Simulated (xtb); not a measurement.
**GeNH4O2F (SMILES [NH2][Ge]([OH])([OH])[F]) at GFN0-xTB**

What is the vertical singlet–triplet gap of GeNH4O2F at GFN0-xTB? 

Program for the calculation: xtb 6.7.1.

5 further runs of the same task are left out: 3 that didn't finish, 2 set aside as unsound or not needed.

## 1. Starting point

GeNH4O2F has 9 atoms, charge 0, and is taken as a singlet. SMILES: `[NH2][Ge]([OH])([OH])[F]`. The shape was relaxed beforehand at GFN2-xTB. This is one conformer, not always the lowest.

Bond lengths: N1–Ge2 1.792 Å, Ge2–O3 1.714 Å, Ge2–O4 1.701 Å, Ge2–F5 1.770 Å, N1–H6 1.011 Å, N1–H7 1.011 Å, O3–H8 0.954 Å, O4–H9 0.956 Å. Some angles: N1–Ge2–O3 116.0°, N1–Ge2–O4 109.5°, N1–Ge2–F5 110.2°, O3–Ge2–O4 109.3°, O3–Ge2–F5 103.2°, O4–Ge2–F5 108.2°, Ge2–N1–H6 113.7°, Ge2–N1–H7 116.3°, Ge2–O3–H8 117.9°, Ge2–O4–H9 116.1°.

## 2. Energy and gradient at GFN0-xTB

mol.coord reads:

```
$coord
      0.014626480205      0.627200100763     -2.873668723196  n
      0.004119602952      0.016157158366      0.456595626232  ge
      1.185519684284     -2.855943092147      1.379292201103  o
     -2.979984714967      0.357177134816      1.603338130439  o
      1.985081704874      2.200888428307      2.036312180113  f
     -1.383676365712      1.796751599294     -3.443062101807  h
      1.666927414532      1.231099878410     -3.619713699937  h
      2.954133261582     -3.145297956350      1.175617519391  h
     -3.279884250945     -0.315527571029      3.253163523543  h
$end
```

On the command line:

```bash
$ xtb mol.coord --grad --gfn 0 -P 1 > out.txt
```

The program printed:

```text
* xtb version 6.7.1
   ID    Z sym.   atoms
    1    7 n      1
    2   32 ge     2
    3    8 o      3, 4
    4    9 f      5
    5    1 h      6-9

           -------------------------------------------------
          |                Calculation Setup                |
           -------------------------------------------------

          program call               : xtb mol.coord --grad --gfn 0 -P 1
          coordinate file            : mol.coord
          omp threads                :                     1

           -------------------------------------------------
          |                 G F N 0 - x T B                 |
           -------------------------------------------------

      * Hamiltonian:
        H0-scaling (s, p, d)           2.000000    2.486800    2.270000
        zeta-weighting                 1.000000
      * Dispersion:
        s8                             2.850000
        a1                             0.800000
        a2                             4.600000
        s9                             0.000000
      * Repulsion:
        kExp                           1.500000
        rExp                           1.000000
      * Coulomb:
        alpha                          0.000000
        third order                    atomic
        anisotropic                    false
      * Polar bond correction:
        rad-shift                      0.053700
        strength                      -0.012900
        en-exp                         3.484700
        en-scale                       0.509700

          ...................................................
          :                      SETUP                      :
          :.................................................:
          :  # basis functions                  34          :
          :  # atomic orbitals                  33          :
          :  # shells                           19          :
          :  # electrons                        32          :
          :  electronic temp.          300.0000000     K    :
          :  accuracy                    1.0000000          :
          :  -> integral cutoff          0.2500000E+02      :
          :  -> integral neglect         0.1000000E-07      :
          ...................................................
  Checking positiv definite overlap ...  done.

         #    Occupation            Energy/Eh            Energy/eV
      -------------------------------------------------------------
         1        2.0000           -0.8212339             -22.3469
       ...           ...                  ...                  ...
        10        2.0000           -0.4598562             -12.5133
        11        2.0000           -0.4544064             -12.3650
        12        2.0000           -0.4466723             -12.1546
        13        2.0000           -0.4411283             -12.0037
        14        2.0000           -0.4401342             -11.9767
        15        2.0000           -0.4348243             -11.8322
        16        2.0000           -0.4343404             -11.8190 (HOMO)
        17                         -0.2173617              -5.9147 (LUMO)
        18                         -0.1807599              -4.9187
        19                         -0.1794708              -4.8836
        20                         -0.1331632              -3.6236
        21                         -0.0731626              -1.9909
       ...                                ...                  ...
        33                          0.9815968              26.7106
      -------------------------------------------------------------
                  HL-Gap            0.2169786 Eh            5.9043 eV
             Fermi-level            0.0000000 Eh            0.0000 eV

 EHT (total)                   0 d,  0 h,  0 min,  0.002 sec
 EHT setup                      ...        0 min,  0.000 sec (  2.432%)
 Coordination number            ...        0 min,  0.000 sec (  0.948%)
 EEQ model density              ...        0 min,  0.000 sec (  1.316%)
 D4 Dispersion                  ...        0 min,  0.000 sec (  4.256%)
 Integral evaluation            ...        0 min,  0.001 sec ( 25.265%)
 Cholesky factorization         ...        0 min,  0.000 sec (  1.734%)
 Zeroth order Hamiltonian       ...        0 min,  0.000 sec ( 16.026%)
 Gradient calculation           ...        0 min,  0.001 sec ( 44.219%)

         :::::::::::::::::::::::::::::::::::::::::::::::::::::
         ::                     SUMMARY                     ::
         :::::::::::::::::::::::::::::::::::::::::::::::::::::
         :: total energy             -17.552934809971 Eh    ::
         :: gradient norm              0.023847722560 Eh/a0 ::
         :: HOMO-LUMO gap              5.904289241228 eV    ::
         ::.................................................::
         :: H0 energy                -17.375065285587 Eh    ::
         :: repulsion energy           0.110963229437 Eh    ::
         :: electrostat energy        -0.286788027572 Eh    ::
         :: -> Gsolv                   0.000000000000 Eh    ::
         ::    -> Gsasa                0.000000000000 Eh    ::
         ::    -> Gshift               0.000000000000 Eh    ::
         :: dispersion energy         -0.002044726248 Eh    ::
         :: short-range corr.         -0.000000000002 Eh    ::
         :: add. restraining           0.000000000000 Eh    ::
         :: total charge               0.000000000000 e     ::
         :::::::::::::::::::::::::::::::::::::::::::::::::::::

           -------------------------------------------------
          |                Property Printout                |
           -------------------------------------------------

    * Orbital Energies and Occupations

         #    Occupation            Energy/Eh            Energy/eV
      -------------------------------------------------------------
         1        2.0000           -0.8212339             -22.3469
       ...           ...                  ...                  ...
         4        2.0000           -0.6864447             -18.6791
         5        2.0000           -0.5884854             -16.0135
         6        2.0000           -0.5637259             -15.3398
         7        2.0000           -0.5326459             -14.4940
         8        2.0000           -0.5168933             -14.0654
         9        2.0000           -0.4769553             -12.9786
        10        2.0000           -0.4598562             -12.5133
        11        2.0000           -0.4544064             -12.3650
        12        2.0000           -0.4466723             -12.1546
        13        2.0000           -0.4411283             -12.0037
        14        2.0000           -0.4401342             -11.9767
        15        2.0000           -0.4348243             -11.8322
        16        2.0000           -0.4343404             -11.8190 (HOMO)
        17                         -0.2173617              -5.9147 (LUMO)
        18                         -0.1807599              -4.9187
        19                         -0.1794708              -4.8836
        20                         -0.1331632              -3.6236
        21                         -0.0731626              -1.9909
        22                         -0.0371057              -1.0097
        23                          0.0076575               0.2084
        24                          0.0262033               0.7130
        25                          0.1278459               3.4789
        26                          0.1649238               4.4878
        27                          0.2031917               5.5291
       ...                                ...                  ...
        33                          0.9815968              26.7106
      -------------------------------------------------------------
                  HL-Gap            0.2169786 Eh            5.9043 eV
             Fermi-level            0.0000000 Eh            0.0000 eV

     #   Z          covCN         q      C6AA      α(0)
     1   7          2.554    -1.143    58.631    11.462
     2  32          3.133     0.960   199.477    26.932
     3   8          1.588    -0.598    24.970     6.757
     4   8          1.589    -0.584    24.642     6.712
     5   9          0.714    -0.245    11.773     3.953
     6   1          0.862     0.452     0.396     0.985
     7   1          0.861     0.431     0.427     1.023
     8   1          0.812     0.363     0.559     1.173
     9   1          0.816     0.365     0.553     1.167

 Mol. C6AA /au·bohr⁶  :       1402.023811
 Mol. C8AA /au·bohr⁸  :      56159.828906
 Mol. α(0) /au        :         60.165770

Wiberg/Mayer (AO) data.
largest (>0.10) Wiberg bond orders for each atom

 ---------------------------------------------------------------------------
     #   Z sym  total        # sym  WBO       # sym  WBO       # sym  WBO
 ---------------------------------------------------------------------------
     1   7      3.039 --     2      0.984     6      0.951     7      0.951
     2  32      3.970 --     4      1.076     3      1.043     1      0.984
                             5      0.829
     3   8      2.184 --     2      1.043     8      0.967
     4   8      2.207 --     2      1.076     9      0.967
     5   9      0.960 --     2      0.829
     6   1      0.968 --     1      0.951
     7   1      0.968 --     1      0.951
     8   1      0.974 --     3      0.967
     9   1      0.975 --     4      0.967
 ---------------------------------------------------------------------------

Topologies differ in total number of bonds
Writing topology from bond orders to xtbtopo.mol

 dipole moment from electron density (au)
     X       Y       Z
   0.0493  -0.2314  -0.3667  total (Debye):    1.109

           -------------------------------------------------
          | TOTAL ENERGY              -17.552934809971 Eh   |
          | GRADIENT NORM               0.023847722560 Eh/α |
          | HOMO-LUMO GAP               5.904289241228 eV   |
           -------------------------------------------------

------------------------------------------------------------------------
------------------------------------------------------------------------
 total:
 * wall-time:     0 d,  0 h,  0 min,  0.013 sec
 *  cpu-time:     0 d,  0 h,  0 min,  0.013 sec
 * ratio c/w:     1.000 speedup
 SCF:
 * wall-time:     0 d,  0 h,  0 min,  0.002 sec
 *  cpu-time:     0 d,  0 h,  0 min,  0.002 sec
 * ratio c/w:     1.000 speedup
```

Standard error:

```text
normal termination of xtb
```

Wall time 0.026 s (1 thread of Arm Neoverse N1, shared host).

(Continued in part 2 of 2.)
